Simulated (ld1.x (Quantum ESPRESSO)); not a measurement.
# A TM potential for Os, from input to tests

Do these settings give a usable potential? It is generated, then checked for transferability, scattering, ghosts and hardness.

The numbers are computed with ld1.x (Quantum ESPRESSO) 7.5 (PBEsol, scalar-relativistic, spin-unpolarised reference atom).

### Step 1. The atom and the settings

The settings as typed:

```json
{
 "element": "osmium (Os, Z = 76)",
 "type": "norm-conserving Troullier–Martins (Kleinman–Bylander form)",
 "frozen core": "[Kr] 4d10 4f14",
 "valence charge": "16",
 "reference configuration": "5s2 5p6 5d6 6s2 6p0",
 "partial waves": "5p (bound): rc 1.10 bohr; 5d (bound): rc 1.90 bohr; 5s (bound): rc 1.40 bohr",
 "occupied shells without a wave": "6s",
 "local potential": "the s channel",
 "core correction": "a·sin(br)/r model core inside 0.70 bohr"
}
```

The nodes and maxima of the atom's own shells, from an earlier all-electron run, set the scale for the radii.

All-electron outer shells of the reference configuration (PBEsol, scalar-relativistic, ld1.x):

```tsv
shell	level (eV)	outermost node (bohr)	outermost maximum (bohr)
4d	-272.70	0.21	0.44
5s	-91.60	0.51	0.91
4f	-52.02	–	0.40
5p	-50.86	0.55	1.03
5d	-6.29	0.60	1.36
6s	-6.19	1.20	2.48
6p	-1.23	1.44	3.51
```

### Step 2. Generating the potential

The input, Os.in:

```
 &input
   title='Os', zed=76., rel=1, dft='PBESOL', iswitch=3,
   config='[Xe] 4f14 5d6 6s2 6p0',
   nld=3, rlderiv=2.05, eminld=-9.0, emaxld=5.0, deld=0.04
 /
 &inputp
   pseudotype=2, tm=.true., lloc=0,
   nlcc=.true., rcore=0.70,
   file_pseudopw='Os.UPF', file_wfcaegen='ae.wfc', file_wfcncgen='nc.wfc', file_beta='beta', file_chi='chi'
 /
3
5P  2  1   6.00   0.00  1.10  1.10  0.0
5D  3  2   6.00   0.00  1.90  1.90  0.0
5S  1  0   2.00   0.00  1.40  1.40  0.0
 &test
   configts(1)='5s2 5p6 5d6 6s2 6p0'
 /
```

On the command line:

```console
ld1.x < Os.in > Os.out
```

Output in Os.out (without the banner and most projector matrices):

```text
     Program LD1 v.7.5
     --------------------------- All-electron run ----------------------------

     Os
     scalar relativistic calculation

     atomic number is 76.00
     dft =PBESOL   lsd =0 sic =0 latt =0  beta=0.20 tr2=1.0E-14
     Exchange-correlation= PBESOL
                           (   1   4  10   8   0   0   0)
     mesh =1275 r(mesh) =  98.91557 a.u. xmin = -7.00 dx = 0.01250
     1 Ry =  13.60569312 eV, c = 137.03599908

     n l     nl                  e(Ry)          e(Ha)          e(eV)
     1 0     1S 1( 2.00)     -5428.1758     -2714.0879    -73854.0935
     2 0     2S 1( 2.00)      -945.3856      -472.6928    -12862.6268
     2 1     2P 1( 6.00)      -823.2099      -411.6050    -11200.3415
     3 0     3S 1( 2.00)      -219.9895      -109.9948     -2993.1102
     3 1     3P 1( 6.00)      -184.1242       -92.0621     -2505.1369
     4 0     4S 1( 2.00)       -46.4009       -23.2004      -631.3158
     4 1     4P 1( 6.00)       -34.6380       -17.3190      -471.2743
     3 2     3D 1(10.00)      -144.0654       -72.0327     -1960.1092
     5 0     5S 1( 2.00)        -6.7323        -3.3662       -91.5981
     5 1     5P 1( 6.00)        -3.7382        -1.8691       -50.8611
     4 2     4D 1(10.00)       -20.0430       -10.0215      -272.6991
     4 3     4F 1(14.00)        -3.8235        -1.9118       -52.0217
     5 2     5D 1( 6.00)        -0.4620        -0.2310        -6.2855
     6 0     6S 1( 2.00)        -0.4548        -0.2274        -6.1873
     6 1     6P 1( 0.00)        -0.0906        -0.0453        -1.2329

     final scf error:  2.9E-16 reached in  29 iterations

     Etot =  -34497.821360 Ry,  -17248.910680 Ha, -469366.770842 eV

     Ekin =   38242.691081 Ry,   19121.345541 Ha,  520318.319048 eV
     Encl =  -85517.352213 Ry,  -42758.676107 Ha,-1163522.850902 eV
     Eh   =   13443.271206 Ry,    6721.635603 Ha,  182905.022594 eV
     Exc  =    -666.431434 Ry,    -333.215717 Ha,   -9067.261582 eV

     normalization and overlap integrals

     s(1S/1S) =  1.000000  <r> =   0.0177  <r2> =    0.0004  r(max) =   0.0110
     s(2S/2S) =  1.000000  <r> =   0.0749  <r2> =    0.0066  r(max) =   0.0636
     s(2P/2P) =  1.000000  <r> =   0.0673  <r2> =    0.0055  r(max) =   0.0520
     s(3S/3S) =  1.000000  <r> =   0.1939  <r2> =    0.0430  r(max) =   0.1794
     s(3P/3P) =  1.000000  <r> =   0.1946  <r2> =    0.0439  r(max) =   0.1772
     s(4S/4S) =  1.000000  <r> =   0.4319  <r2> =    0.2106  r(max) =   0.4042
     s(4P/4P) =  1.000000  <r> =   0.4596  <r2> =    0.2402  r(max) =   0.4250
     s(3D/3D) =  1.000000  <r> =   0.1762  <r2> =    0.0364  r(max) =   0.1450
     s(5S/5S) =  1.000000  <r> =   1.0056  <r2> =    1.1355  r(max) =   0.9110
     s(5P/5P) =  1.000000  <r> =   1.1694  <r2> =    1.5497  r(max) =   1.0323
     s(4D/4D) =  1.000000  <r> =   0.4891  <r2> =    0.2769  r(max) =   0.4357
     s(4F/4F) =  1.000000  <r> =   0.5566  <r2> =    0.3823  r(max) =   0.4042
     s(5D/5D) =  1.000000  <r> =   1.8164  <r2> =    3.9945  r(max) =   1.3590
     s(6S/6S) =  1.000000  <r> =   2.9655  <r2> =   10.0668  r(max) =   2.4763
     s(6P/6P) =  1.000000  <r> =   4.6432  <r2> =   25.6773  r(max) =   3.5140

     ------------------------ End of All-electron run ------------------------

     --------------------- Generating NC pseudopotential ---------------------

      Generating local pot.: lloc=0, matching radius rcloc =   1.4000

      Computing core charge for nlcc:

       r > 0.70 : true rho core
       r < 0.70 : rho core = a sin(br)/r    a=  78.21  b=   3.74

      Integrated core pseudo-charge :  22.59

      Wfc   5P  rcut= 1.099  Using Troullier-Martins method

      Wfc   5D  rcut= 1.905  Using Troullier-Martins method

     ------------------- End of pseudopotential generation -------------------

     [... the all-electron block is printed once more ...]


     Computing logarithmic derivative in   2.04018
     Computing logarithmic derivative in   2.04018
     Computing the partial wave expansion
       no projector for channel:   0
     R is outside the sphere for l=    1 j= 0.00
     R is outside the sphere for l=    2 j= 0.00

     ---------------------- Testing the pseudopotential ----------------------

     Os
     scalar relativistic calculation

     atomic number is 76.00   valence charge is 16.00
     dft =PBESOL   lsd =0 sic =0 latt =0  beta=0.20 tr2=1.0E-14
     mesh =1275 r(mesh) =  98.91557 xmin = -7.00 dx = 0.01250

     n l     nl             e AE (Ry)        e PS (Ry)    De AE-PS (Ry)
     1 0     5S   1( 2.00)       -6.73233       -6.73234        0.00001
     2 1     5P   1( 6.00)       -3.73822       -3.73829        0.00007
     3 2     5D   1( 6.00)       -0.46198       -0.46198        0.00000
     2 0     6S   1( 2.00)       -0.45476       -0.52177        0.06701  !
     3 1     6P   1( 0.00)       -0.09062       -0.09274        0.00212

     eps = 2.9E-16  iter = 14

     Etot =  -34497.821360 Ry,  -17248.910680 Ha, -469366.770842 eV
     Etotps =  -251.972202 Ry,    -125.986101 Ha,   -3428.256461 eV

     Ekin =      56.065645 Ry,      28.032822 Ha,     762.811955 eV
     Encl =    -371.650201 Ry,    -185.825100 Ha,   -5056.558578 eV
     Ehrt =     150.222196 Ry,      75.111098 Ha,    2043.877104 eV
     Ecxc =     -91.061953 Ry,     -45.530977 Ha,   -1238.960993 eV
     (Ecc =     -65.937485 Ry,     -32.968743 Ha,    -897.125192 eV)
     Epseu=       4.452111 Ry,       2.226055 Ha,      60.574050 eV

     ---------------------- End of pseudopotential test ----------------------
```

Run time: 2 s. Hardware: 1 thread of Neoverse-V1, shared host. This counts the later configuration tests of the new file too.

Partial waves on a coarse radial grid (AE all-electron, PS pseudo):

```csv
r (bohr),5d AE,5d PS,5s AE,5s PS
0.095,0.2370,0.0015,0.1379,0.1049
0.190,0.0521,0.0120,0.2396,0.2133
0.285,-0.2702,0.0387,-0.5029,0.3288
0.380,-0.3687,0.0862,-0.6110,0.4543
0.475,-0.2673,0.1554,-0.1959,0.5911
0.570,-0.0714,0.2433,0.3409,0.7363
0.665,0.1434,0.3438,0.7776,0.8807
0.760,0.3383,0.4484,1.0511,1.0077
0.855,0.4980,0.5485,1.1748,1.0961
0.950,0.6193,0.6365,1.1863,1.1276
1.045,0.7052,0.7072,1.1250,1.0968
1.140,0.7608,0.7579,1.0223,1.0138
1.235,0.7918,0.7887,0.9013,0.9001
1.330,0.8037,0.8018,0.7771,0.7771
1.425,0.8011,0.8003,0.6588,0.6588
1.520,0.7879,0.7876,0.5512,0.5512
1.615,0.7670,0.7669,0.4565,0.4565
1.710,0.7408,0.7408,0.3750,0.3750
1.805,0.7113,0.7113,0.3060,0.3060
1.900,0.6797,0.6797,0.2484,0.2484
1.995,0.6472,0.6472,0.2007,0.2007
2.090,0.6143,0.6143,0.1616,0.1616
2.185,0.5818,0.5818,0.1296,0.1296
2.280,0.5499,0.5499,0.1038,0.1038
2.375,0.5190,0.5190,0.0829,0.0829
2.470,0.4891,0.4891,0.0660,0.0660
```

(Continued in part 2 of 2.)
